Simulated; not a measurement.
# TiRuN2: what a guessed cell relaxes into

Aim: relax a trial structure of TiRuN2 and see where it ends.

Program: an electronic-structure code. Level of theory: DFT PBE, scalar-relativistic, plane waves, PAW. These are calculated values, not measurements.

### Step 1. The structure to begin with

The structure is tetragonal, space group P4/mmm (No. 123). The conventional cell has a = 3.745 Å, b = 3.745 Å, c = 3.361 Å, α = 90.00°, β = 90.00°, γ = 90.00°. Ti (site symmetry 4/mmm) is surrounded by 8 N at 2.52 Å and 4 Ru at 2.65 Å. Ru (site symmetry 4/mmm) has 8 N at 2.52 Å and 4 Ti at 2.65 Å as nearest neighbours. Around N (site symmetry mmm) lie 4 Ti at 2.52 Å and 4 Ru at 2.52 Å.

Coordinates:

```cif
data_structure
_symmetry_space_group_name_H-M 'P4/mmm'
_symmetry_Int_Tables_number 123
_cell_length_a 3.7454
_cell_length_b 3.7454
_cell_length_c 3.3609
_cell_angle_alpha 90.000
_cell_angle_beta 90.000
_cell_angle_gamma 90.000
_cell_volume 47.15
loop_
_atom_site_label
_atom_site_type_symbol
_atom_site_symmetry_multiplicity
_atom_site_Wyckoff_symbol
_atom_site_fract_x
_atom_site_fract_y
_atom_site_fract_z
_atom_site_occupancy
Ti1 Ti 1 a 0.00000 0.00000 0.00000 1
Ru1 Ru 1 c 0.50000 0.50000 0.00000 1
N1 N 2 e 0.50000 0.00000 0.50000 1
```

A structure generator made this guess: species swapped into a database cell of FeCuPt2 (P4/mmm, No. 123), with Ru on the Fe sites, Ti on the Cu sites and N on the Pt sites. The dimensions are guesses.

### Step 2. Probe: one point on a coarse mesh

input.yaml

```yaml
crystal:
  lattice:
    - [3.74537978, 0.0, 0.0]
    - [0.0, 3.74537978, 0.0]
    - [0.0, 0.0, 3.36089083]
  atoms:
    - { symbol: Ti, position: [0.0, 0.0, 0.0], spin: 1.0 }
    - { symbol: Ru, position: [0.5, 0.5, 0.0], spin: 1.0 }
    - { symbol: "N", position: [0.5, 0.0, 0.5] }
    - { symbol: "N", position: [0.0, 0.5, 0.5] }
basis:
  ecutwfc: 420
kpoints:
  mp_grid: { grid: [4, 4, 6] }
hamiltonian:
  xc: pbe
scf:
  occupations: { method: gaussian, width: 0.1 }
  lower_state_search: "off"
output:
  forces: true
  stress: true
  eigenvalues: true
  populations: true
magnetization:
  spin_polarized: true
```

On the command line:

```sh
$ dft run input.yaml --threads 1 --pin off --max-ram 2560MiB --backend cpu --events-out ev --progress --plain --runs-dir out
```

The session goes on with these runs: a loose first relaxation; relaxation on the finer mesh.

**Question.** What will these runs give? Wanted: conventional cell; volume; energy over the elements; gap on the mesh.

**Answer**, as computed:

```
                                                              quantity                                                                      value
                                symmetry at the end (tolerance 0.05 Å)                                               space group P4/mmm (No. 123)
                                                     conventional cell  a = 3.745 Å, b = 3.745 Å, c = 2.650 Å, α = 90.00°, β = 90.00°, γ = 90.00°
                                                                volume                                                               9.29 Å³/atom
energy over the elements (uncorrected; H, N, O, F and Cl as molecules)                                                              +0.01 eV/atom
                                                       gap on the mesh                                                               none (metal)
```

The space group P4/mmm (No. 123) is kept, and the volume per atom shrinks by 21.1 % from the first guess. The formation energy of this structure is too near zero to say whether it is bound against the elements. No finished test with a distortion of lower symmetry is shown, so the end may be a saddle point. Other magnetic orders were not searched.

Wall times with 4 atoms in the input, where recorded: PBE single point, 8.3 s; PBE cell relaxation (2 runs), 62 to 83 s each. They ran on one thread of Intel Xeon Platinum 8259CL (Skylake/Cascade Lake). This isn't a like-for-like benchmark. The hosts were shared, so the times are rough. The program was a development build.
